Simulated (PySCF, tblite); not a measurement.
**C6H12FN: dynamics, then NMR shifts on frames**

How do NMR shifts of C6H12FN (`[H]/N=C(\C)C(C)(C)CF`) change as the atoms move?

Programs: tblite 0.8.0 and PySCF 2.14.0, with density-fitted response routines of our own. Each step states its level of theory. These are calculated values for one molecule in the gas phase, unless marked as measured. Atoms count from 0, in the outputs and in this text.

## 1. The molecule as given

20 atoms, charge 0, multiplicity 1; geometry from: GFN2-xTB.

Bonds of the start (Å): C0–C1 1.50, C1–N2 1.26, C1–C3 1.52, C3–C4 1.54, C3–C5 1.53, C3–C6 1.53, C6–F7 1.38, C0–H8 1.09, C0–H9 1.09, C0–H10 1.09, N2–H11 1.02, C4–H12 1.09, C4–H13 1.09, C4–H14 1.09, C5–H15 1.09, C5–H16 1.09, C5–H17 1.09, C6–H18 1.09, C6–H19 1.09.

## 2. Dynamics with GFN2-xTB

The job: settings as JSON, then the geometry in Å.

```
{"job": {"kind": "md", "xc": "GFN2-xTB", "basis": "xTB", "temperature": 400, "steps": 2000, "every": 50, "frames": 5}, "charge": 0, "multiplicity": 1}
C      1.951805     0.825465    -0.079294
C      0.905518    -0.096067    -0.642608
N      1.061007    -0.832555    -1.651624
C     -0.435031    -0.136303     0.065759
C     -0.277988    -0.869261     1.405769
C     -0.982557     1.275799     0.298672
C     -1.422871    -0.918479    -0.810261
F     -2.657477    -0.984681    -0.207960
H      1.693020     1.856982    -0.313262
H      2.924294     0.607263    -0.517979
H      2.021378     0.729757     1.001007
H      1.981726    -0.781540    -2.084142
H      0.324733    -0.291299     2.101555
H     -1.258833    -1.024411     1.848723
H      0.192888    -1.838169     1.253667
H     -1.016945     1.830846    -0.636704
H     -0.372222     1.821877     1.012504
H     -1.993060     1.207514     0.694632
H     -1.082143    -1.943863    -0.964862
H     -1.562390    -0.428198    -1.776629
```

Method: GFN2-xTB Langevin dynamics, gas phase.

Run with:

```sh
OMP_NUM_THREADS=1 python probes_run.py task.json out
```

The driver reads the jobs from task.json and runs them one after another.

Standard output:

```text
t/fs     T/K      E/eV
    0.0   328.5   -723.98752
   25.0   262.8   -723.42926
   50.0   266.8   -723.39034
   75.0   266.9   -723.29233
  100.0   228.5   -723.21458
  125.0   290.3   -723.15930
  150.0   420.3   -723.09482
  175.0   391.1   -722.96410
  200.0   442.7   -723.04818
  225.0   400.8   -723.08684
  250.0   378.2   -723.17442
  275.0   308.0   -722.89866
  300.0   387.8   -723.05530
  325.0   419.2   -723.19396
  350.0   369.4   -723.17310
  375.0   312.1   -722.90891
  400.0   340.3   -723.09608
  425.0   355.4   -723.33052
  450.0   387.1   -723.28487
  475.0   257.0   -722.97844
  500.0   318.8   -723.02056
  525.0   370.4   -723.12095
  550.0   487.9   -723.37335
  575.0   326.4   -722.92154
  600.0   377.7   -722.98497
  625.0   420.3   -723.19434
  650.0   505.8   -723.23094
  675.0   394.8   -723.04005
  700.0   595.9   -723.15356
  725.0   642.6   -722.92820
  750.0   539.3   -722.91737
  775.0   549.5   -722.97380
  800.0   338.3   -722.68805
  825.0   460.8   -723.16525
  850.0   421.5   -722.96448
  875.0   292.1   -722.74865
  900.0   365.3   -722.76096
  925.0   503.3   -723.27819
  950.0   315.9   -722.83262
  975.0   401.2   -723.24975
 1000.0   436.5   -723.16837
```

Distance from the start (root mean square after alignment): 0 fs 0.00 Å, 200 fs 0.25 Å, 400 fs 0.46 Å, 600 fs 0.36 Å, 800 fs 0.37 Å, 1000 fs 0.33 Å.

Positions (Å) and forces (eV/Å) at 1000 fs:

```xyz
20

C     1.875   -1.964    2.135   -2.234    3.799   -1.385
C     0.402   -1.826    1.681   -0.724   -0.728    1.662
N    -0.425   -2.791    1.589    1.591   -0.081   -0.017
C    -0.168   -0.433    1.464   -1.882   -1.046   -0.716
C    -0.841    0.149    2.728    1.285   -0.091    0.215
C     0.898    0.405    0.813   -0.039    0.083   -0.126
C    -1.288   -0.693    0.363    1.130    1.679    0.017
F    -1.666    0.546   -0.141    0.094   -0.015   -0.113
H     2.333   -2.035    1.182    1.171   -0.262   -0.522
H     2.034   -2.725    2.777    0.458   -2.486    1.646
H     2.135   -0.990    2.627    0.132   -1.061   -0.294
H     0.053   -3.697    1.758   -0.598    0.393   -0.039
H    -0.083    0.293    3.498    0.278    0.430   -0.109
H    -1.393    1.068    2.589    0.190    0.139   -0.456
H    -1.491   -0.545    3.197   -0.838   -0.900   -0.068
H     1.048   -0.036   -0.171    0.387    0.228   -0.094
H     1.802    0.309    1.405    0.047    0.706   -0.303
H     0.565    1.427    0.679    0.174    0.146    0.127
H    -2.223   -1.100    0.674   -0.254   -0.775    0.543
H    -0.809   -1.220   -0.468   -0.368   -0.158    0.031
```

## 3. Shielding tensors: 250 fs, PBE0/pcSseg-1

The job: settings as JSON, then the geometry in Å.

```
{"job": {"kind": "nmr", "xc": "PBE0", "basis": "pcSseg-1", "pop": false}, "charge": 0, "multiplicity": 1}
C      1.718100     0.598200     0.877000
C      0.644700    -0.114200     0.064000
N      0.876900    -0.790100    -1.012000
C     -0.819300    -0.029800     0.469700
C     -0.985600    -0.938100     1.785500
C     -1.333500     1.420400     0.763300
C     -1.566700    -0.754300    -0.601100
F     -2.906100    -0.690900    -0.313600
H      1.588000     1.653000     0.700400
H      2.635400     0.154500     0.442000
H      1.837400     0.416200     1.982000
H      1.811200    -0.549800    -1.286100
H     -0.476400    -0.580800     2.670900
H     -2.030100    -1.142900     2.040800
H     -0.535400    -1.935000     1.585600
H     -0.894700     2.203000     0.159600
H     -1.146800     1.699200     1.787300
H     -2.375000     1.484800     0.531800
H     -1.288400    -1.822400    -0.499100
H     -1.474500    -0.320200    -1.583700
```

Method: GIAO PBE0/pcSseg-1 NMR shielding, non-relativistic, gas phase.

Standard output:

```text
coarse grid: 16104 points
cycle   1  E = -389.7919628024  dE =  7.308e-01  |g| = 6.266e-01  |ddm| = 3.816e+00
cycle   2  E = -389.7201389854  dE =  7.182e-02  |g| = 8.987e-01  |ddm| = 1.528e+00
cycle   3  E = -389.8685924158  dE = -1.485e-01  |g| = 1.553e-01  |ddm| = 9.831e-01
cycle   4  E = -389.8737294405  dE = -5.137e-03  |g| = 5.313e-02  |ddm| = 1.686e-01
cycle   5  E = -389.8743028869  dE = -5.734e-04  |g| = 1.518e-02  |ddm| = 6.709e-02
cycle   6  E = -389.8743442885  dE = -4.140e-05  |g| = 3.762e-03  |ddm| = 1.850e-02
cycle   7  E = -389.8743469313  dE = -2.643e-06  |g| = 7.364e-04  |ddm| = 3.543e-03
final grid: 154312 points
cycle   8  E = -389.9284673585  dE = -5.921e-05  |g| = 9.259e-03  |ddm| = 4.365e-02
cycle   9  E = -389.9284596575  dE =  7.701e-06  |g| = 1.116e-02  |ddm| = 1.972e-02
cycle  10  E = -389.9284884699  dE = -2.881e-05  |g| = 1.185e-03  |ddm| = 1.093e-02
cycle  11  E = -389.9284886873  dE = -2.173e-07  |g| = 2.591e-04  |ddm| = 1.131e-03
cycle  12  E = -389.9284886972  dE = -9.956e-09  |g| = 8.280e-05  |ddm| = 2.434e-04
cycle  13  E = -389.9284886985  dE = -1.242e-09  |g| = 4.389e-05  |ddm| = 1.204e-04
cycle  14  E = -389.9284886988  dE = -3.848e-10  |g| = 1.141e-05  |ddm| = 4.915e-05
converged SCF energy = -389.9284886988

GIAO shielding tensors (ppm)
atom      isotropic    diamagn.    paramagn.     s11        s22        s33       span
  0 C      154.760     250.530     -95.770    124.978    151.175    188.126     63.148
  1 C      -16.811     255.956    -272.767   -131.294    -41.705    122.565    253.859
  2 N      -79.711     323.901    -403.611   -367.415    -69.061    197.345    564.760
  3 C      137.487     248.465    -110.978    120.859    138.171    153.431     32.573
  4 C      152.408     247.659     -95.251    116.145    153.819    187.259     71.113
  5 C      172.561     245.919     -73.359    154.304    169.163    194.215     39.911
  6 C       94.927     242.863    -147.936     63.440     84.006    137.336     73.895
  7 F      430.393     472.227     -41.833    410.698    436.054    444.428     33.729
  8 H       29.377      30.824      -1.446     25.451     28.868     33.814      8.363
  9 H       29.491      30.450      -0.960     25.686     28.885     33.901      8.215
 10 H       28.199      29.477      -1.278     24.116     27.867     32.615      8.499
 11 H       22.811      34.509     -11.698     15.486     25.179     27.767     12.281
 12 H       30.571      31.541      -0.971     26.921     28.859     35.932      9.011
 13 H       29.414      29.862      -0.449     25.579     28.025     34.637      9.058
 14 H       30.592      30.954      -0.362     27.149     27.668     36.959      9.810
 15 H       31.302      31.460      -0.158     26.998     28.532     38.377     11.379
 16 H       31.051      30.954       0.097     26.656     29.672     36.824     10.169
 17 H       30.364      30.311       0.053     25.116     29.860     36.117     11.001
 18 H       26.400      30.598      -4.198     21.958     27.172     30.071      8.114
 19 H       26.780      30.970      -4.190     21.395     28.184     30.761      9.366
```

Run time: 35 s. Hardware: 1 thread of Arm Neoverse V1, shared host; peak memory 0.87 GiB.

The references, computed at this level on geometries of the same kind, shield at (ppm): 1H TMS 31.72, 13C TMS 186.9, 19F CFCl3 170.9, 15N NH3 267.7. Their shielding less the atom's gives the shift. The references are single molecules in the gas phase, so shifts against H2O, NH3, PH3, H3PO4 or CFCl3 are not on the usual liquid scales and can be off by tens of ppm. Each atom is listed at this fixed geometry, with no averaging over motion; a spectrum would average atoms that exchange fast.

```
atoms                          environment  σ (ppm)  δ (ppm)
   C1              carbon bonded to 2 C, N    -16.8    203.7
   C6           carbon bonded to C, F, 2 H     94.9     92.0
   C3                 carbon bonded to 4 C    137.5     49.4
   C4              carbon bonded to C, 3 H    152.4     34.5
   C0              carbon bonded to C, 3 H    154.8     32.2
   C5              carbon bonded to C, 3 H    172.6     14.4
  H11   hydrogen on a nitrogen bonded to C    22.81     8.91
  H18  hydrogen on a carbon bonded to C, F    26.40     5.32
  H19  hydrogen on a carbon bonded to C, F    26.78     4.94
  H10     hydrogen on a carbon bonded to C    28.20     3.52
   H8     hydrogen on a carbon bonded to C    29.38     2.34
  H13     hydrogen on a carbon bonded to C    29.41     2.30
   H9     hydrogen on a carbon bonded to C    29.49     2.23
  H17     hydrogen on a carbon bonded to C    30.36     1.35
  H12     hydrogen on a carbon bonded to C    30.57     1.15
  H14     hydrogen on a carbon bonded to C    30.59     1.12
  H16     hydrogen on a carbon bonded to C    31.05     0.67
  H15     hydrogen on a carbon bonded to C    31.30     0.41
   N2              nitrogen bonded to C, H    -79.7    347.4
   F7                 fluorine bonded to C    430.4   -259.4
```

The fields below are evaluated on a grid from the run's orbitals.

Frontier orbitals at PBE0/pcSseg-1, with the share of their density that lies nearest to each atom:

```
orbital  energy (eV)                    lies on
   HOMO        -7.57  N2 51 %; C1 10 %; H11 9 %
   LUMO        -0.28           C1 40 %; N2 31 %
```

ELF in a plane through or near 7 of the atoms.

Ten even steps from '0' (0.00) to '9' (1.00):
```
0000000000000000000000000000
0000000000000000000000000000
0000000000000000000000000000
0000000000000467400000000000
0000000000003999940000000000
0000000000003999930000000000
0000001343100688621000000000
0000002677300245421000000000
0000013777410368620000000000
0000377612866732520265200000
0001799857926931842688410000
0000699612523547726758610000
0000131012687103154688610000
0000000599646502654245300000
0000003999879830452000000000
0000001787689830121000000000
0000000000146410000000000000
0000000000011000000000000000
0000000000000000000000000000
0000000000000000000000000000
```
The map spans 11.1 Å across and 9.5 Å up, centred on the molecule. Atoms in the plane (x, y in Å): C0 (-2.1, 0.4), C1 (-0.9, -0.6), N2 (-1.0, -1.8), C3 (0.5, 0.0), C6 (1.4, -1.2), F7 (2.7, -0.7), H11 (-2.0, -2.0).

log10 of the density (e/Å³) in the same plane.

Ten even steps from '0' (-4.0) to '9' (2.0):
```
0000000000000000000000000000
0000000000000000000000000000
0000000000001122210000000000
0000000000012333321100000000
0000011222223455433210000000
0000122333334566543321000000
0001234455434566554321000000
0011234566544556654432100000
0012345676655566654433210000
0012356677666678655555431000
0022456666677777666676542000
0012345555677666776797642100
0011334455676556796777542000
0001223566797655666555431000
0000123566777554555433210000
0000013455565544443322100000
0000001233444332222210000000
0000000122233221111100000000
0000000000000000000000000000
0000000000000000000000000000
```
The map spans 11.1 Å across and 9.5 Å up, centred on the molecule. Atoms in the plane (x, y in Å): C0 (-2.1, 0.4), C1 (-0.9, -0.6), N2 (-1.0, -1.8), C3 (0.5, 0.0), C6 (1.4, -1.2), F7 (2.7, -0.7), H11 (-2.0, -2.0).

On the surface of density 0.002 e/bohr³ the electrostatic potential runs from -1.54 V near N2 to 1.28 V near H11.

## 4. Nuclear shieldings: 425 fs, PBE0/pcSseg-1

The job: settings as JSON, then the geometry in Å.

```
{"job": {"kind": "nmr", "xc": "PBE0", "basis": "pcSseg-1", "pop": false}, "charge": 0, "multiplicity": 1}
C      1.877300    -0.693800     1.226700
C      0.705200    -0.590200     0.203300
N      0.815600    -0.739500    -1.061700
C     -0.668500    -0.128900     0.786400
C     -0.979800    -0.979800     2.054400
C     -0.667500     1.395100     1.017300
C     -1.734300    -0.605300    -0.286100
F     -3.027700    -0.229700     0.005800
H      1.895400     0.156800     1.938800
H      2.830700    -0.627100     0.569200
H      1.827800    -1.725600     1.726000
H      1.819800    -0.838700    -1.346600
H     -0.564000    -0.669800     2.977300
H     -2.038000    -0.948200     2.290700
H     -0.760800    -2.026100     1.806500
H     -0.368300     1.904000     0.097000
H      0.079700     1.573600     1.782200
H     -1.669000     1.627000     1.396800
H     -1.622600    -1.700100    -0.366200
H     -1.506600    -0.148800    -1.255000
```

Method: GIAO PBE0/pcSseg-1 NMR shielding, non-relativistic, gas phase.

Standard output:

```text
coarse grid: 16104 points
cycle   1  E = -389.7988492505  dE =  5.318e-01  |g| = 6.145e-01  |ddm| = 3.767e+00
cycle   2  E = -389.7311343614  dE =  6.771e-02  |g| = 8.794e-01  |ddm| = 1.337e+00
cycle   3  E = -389.8737026870  dE = -1.426e-01  |g| = 1.476e-01  |ddm| = 8.430e-01
cycle   4  E = -389.8782780394  dE = -4.575e-03  |g| = 5.275e-02  |ddm| = 1.551e-01
cycle   5  E = -389.8788590551  dE = -5.810e-04  |g| = 1.493e-02  |ddm| = 5.991e-02
cycle   6  E = -389.8788984609  dE = -3.941e-05  |g| = 3.790e-03  |ddm| = 1.636e-02
cycle   7  E = -389.8789011235  dE = -2.663e-06  |g| = 7.298e-04  |ddm| = 3.341e-03
final grid: 154312 points
cycle   8  E = -389.9341918994  dE = -5.851e-05  |g| = 9.709e-03  |ddm| = 4.105e-02
cycle   9  E = -389.9341817502  dE =  1.015e-05  |g| = 1.219e-02  |ddm| = 2.025e-02
cycle  10  E = -389.9342144456  dE = -3.270e-05  |g| = 1.302e-03  |ddm| = 1.125e-02
cycle  11  E = -389.9342147195  dE = -2.739e-07  |g| = 2.772e-04  |ddm| = 1.206e-03
cycle  12  E = -389.9342147315  dE = -1.198e-08  |g| = 9.078e-05  |ddm| = 2.671e-04
cycle  13  E = -389.9342147329  dE = -1.410e-09  |g| = 5.176e-05  |ddm| = 1.159e-04
cycle  14  E = -389.9342147335  dE = -5.549e-10  |g| = 1.018e-05  |ddm| = 5.227e-05
converged SCF energy = -389.9342147335

GIAO shielding tensors (ppm)
atom      isotropic    diamagn.    paramagn.     s11        s22        s33       span
  0 C      144.319     251.742    -107.423    112.157    146.049    174.751     62.594
  1 C      -12.757     257.226    -269.983   -121.975    -30.437    114.141    236.116
  2 N      -86.475     324.913    -411.388   -386.010    -59.639    186.224    572.234
  3 C      132.051     249.799    -117.748    114.810    131.532    149.813     35.003
  4 C      165.037     247.410     -82.373    143.140    159.282    192.689     49.550
  5 C      163.661     247.126     -83.465    142.949    162.422    185.611     42.662
  6 C       90.420     247.057    -156.637     56.715     79.404    135.141     78.426
  7 F      437.224     471.437     -34.213    408.129    432.538    471.006     62.877
  8 H       28.240      30.779      -2.539     24.158     28.854     31.709      7.552
  9 H       28.691      29.193      -0.502     25.857     27.239     32.976      7.119
 10 H       27.636      28.198      -0.562     23.859     27.333     31.716      7.857
 11 H       21.513      32.603     -11.089     15.049     24.186     25.306     10.258
 12 H       31.293      31.808      -0.515     27.740     29.400     36.737      8.997
 13 H       30.245      30.367      -0.122     25.686     29.578     35.470      9.783
 14 H       30.730      31.225      -0.495     27.267     27.731     37.193      9.926
 15 H       30.351      30.860      -0.509     26.408     27.744     36.901     10.493
 16 H       30.531      31.831      -1.300     26.282     30.002     35.309      9.027
 17 H       29.714      30.351      -0.638     25.752     28.288     35.101      9.349
 18 H       27.140      31.609      -4.469     22.818     28.513     30.090      7.272
 19 H       26.099      31.379      -5.280     20.272     27.665     30.360     10.089
```

Run time: 27 s. Hardware: 1 thread of Arm Neoverse V1, shared host; peak memory 0.88 GiB.

In short: δ C1 199.7, C6 96.5, C3 54.9, C0 42.6, H11 10.20, H19 5.62 ppm.

## 5. Nuclear shieldings: 625 fs, PBE0/pcSseg-1

The job: settings as JSON, then the geometry in Å.

```
{"job": {"kind": "nmr", "xc": "PBE0", "basis": "pcSseg-1", "pop": false}, "charge": 0, "multiplicity": 1}
C      1.929200    -1.130400     1.335100
C      0.697200    -1.069000     0.431600
N      0.480000    -1.823400    -0.549400
C     -0.441400    -0.173600     0.947300
C     -1.004500    -0.933700     2.166500
C     -0.081200     1.313000     1.260800
C     -1.523900    -0.351300    -0.110600
F     -2.695000     0.351700     0.303100
H      2.265500    -0.246400     1.803800
H      2.793400    -1.323100     0.726600
H      1.884900    -1.808800     2.140900
H      1.309900    -2.396900    -0.919100
H     -0.305000    -1.041500     3.017300
H     -1.905100    -0.329200     2.529900
H     -1.433100    -1.947600     1.904900
H      0.474800     1.718100     0.453700
H      0.455800     1.417400     2.195900
H     -1.012200     1.876700     1.224500
H     -1.755300    -1.435400    -0.152300
H     -1.260800    -0.058700    -1.118900
```

With the program's defaults for keys left out, this is: GIAO PBE0/pcSseg-1 NMR shielding, non-relativistic, gas phase.

Standard output:

```text
coarse grid: 16104 points
cycle   1  E = -389.7921151582  dE =  6.856e-01  |g| = 6.249e-01  |ddm| = 3.817e+00
cycle   2  E = -389.7359133837  dE =  5.620e-02  |g| = 8.661e-01  |ddm| = 1.375e+00
cycle   3  E = -389.8696359775  dE = -1.337e-01  |g| = 1.289e-01  |ddm| = 8.402e-01
cycle   4  E = -389.8729458176  dE = -3.310e-03  |g| = 5.146e-02  |ddm| = 1.444e-01
cycle   5  E = -389.8735050739  dE = -5.593e-04  |g| = 1.605e-02  |ddm| = 6.152e-02
cycle   6  E = -389.8735507322  dE = -4.566e-05  |g| = 4.167e-03  |ddm| = 1.759e-02
cycle   7  E = -389.8735539478  dE = -3.216e-06  |g| = 7.659e-04  |ddm| = 3.765e-03
final grid: 154312 points
cycle   8  E = -389.9282949864  dE = -5.804e-05  |g| = 9.588e-03  |ddm| = 4.130e-02
cycle   9  E = -389.9282852417  dE =  9.745e-06  |g| = 1.189e-02  |ddm| = 2.088e-02
cycle  10  E = -389.9283177103  dE = -3.247e-05  |g| = 1.433e-03  |ddm| = 1.150e-02
cycle  11  E = -389.9283180284  dE = -3.181e-07  |g| = 2.786e-04  |ddm| = 1.361e-03
cycle  12  E = -389.9283180401  dE = -1.169e-08  |g| = 7.129e-05  |ddm| = 2.167e-04
cycle  13  E = -389.9283180411  dE = -1.004e-09  |g| = 2.559e-05  |ddm| = 8.195e-05
cycle  14  E = -389.9283180412  dE = -1.482e-10  |g| = 5.000e-06  |ddm| = 2.188e-05
converged SCF energy = -389.9283180412

GIAO shielding tensors (ppm)
atom      isotropic    diamagn.    paramagn.     s11        s22        s33       span
  0 C      169.354     248.469     -79.115    146.957    159.132    201.973     55.016
  1 C       -0.557     251.112    -251.669   -100.030    -23.902    122.262    222.292
  2 N      -80.125     324.789    -404.913   -385.602    -51.347    196.575    582.178
  3 C      137.111     248.818    -111.707    117.491    137.020    156.821     39.330
  4 C      148.293     246.544     -98.251    115.254    150.687    178.939     63.686
  5 C      171.468     247.896     -76.429    157.754    165.706    190.943     33.189
  6 C       85.295     245.296    -160.001     52.966     69.832    133.088     80.122
  7 F      425.205     473.063     -47.858    415.897    424.886    434.833     18.936
  8 H       30.732      32.720      -1.988     25.827     31.261     35.108      9.281
  9 H       31.038      30.071       0.967     27.063     29.115     36.937      9.874
 10 H       30.492      29.861       0.631     26.382     28.675     36.418     10.035
 11 H       20.940      29.907      -8.966     15.579     23.420     23.821      8.242
 12 H       29.759      29.930      -0.171     26.137     28.504     34.635      8.499
 13 H       28.337      28.348      -0.011     24.814     27.132     33.065      8.251
 14 H       29.675      29.305       0.371     25.967     27.170     35.889      9.922
 15 H       31.548      32.705      -1.157     27.640     28.420     38.586     10.946
 16 H       30.671      31.351      -0.681     26.633     29.057     36.322      9.688
 17 H       29.936      30.634      -0.698     24.836     29.530     35.443     10.608
 18 H       26.163      31.664      -5.501     21.281     27.500     29.709      8.428
 19 H       26.859      31.368      -4.509     22.353     28.220     30.003      7.650
```

It took 27 s on 1 thread of Arm Neoverse V1, shared host; peak memory 0.87 GiB.

Key values: δ C1 187.5, C6 101.6, C3 49.8, C4 38.6, H11 10.78, H18 5.55 ppm.

(Part 1 of 2 ends here.)
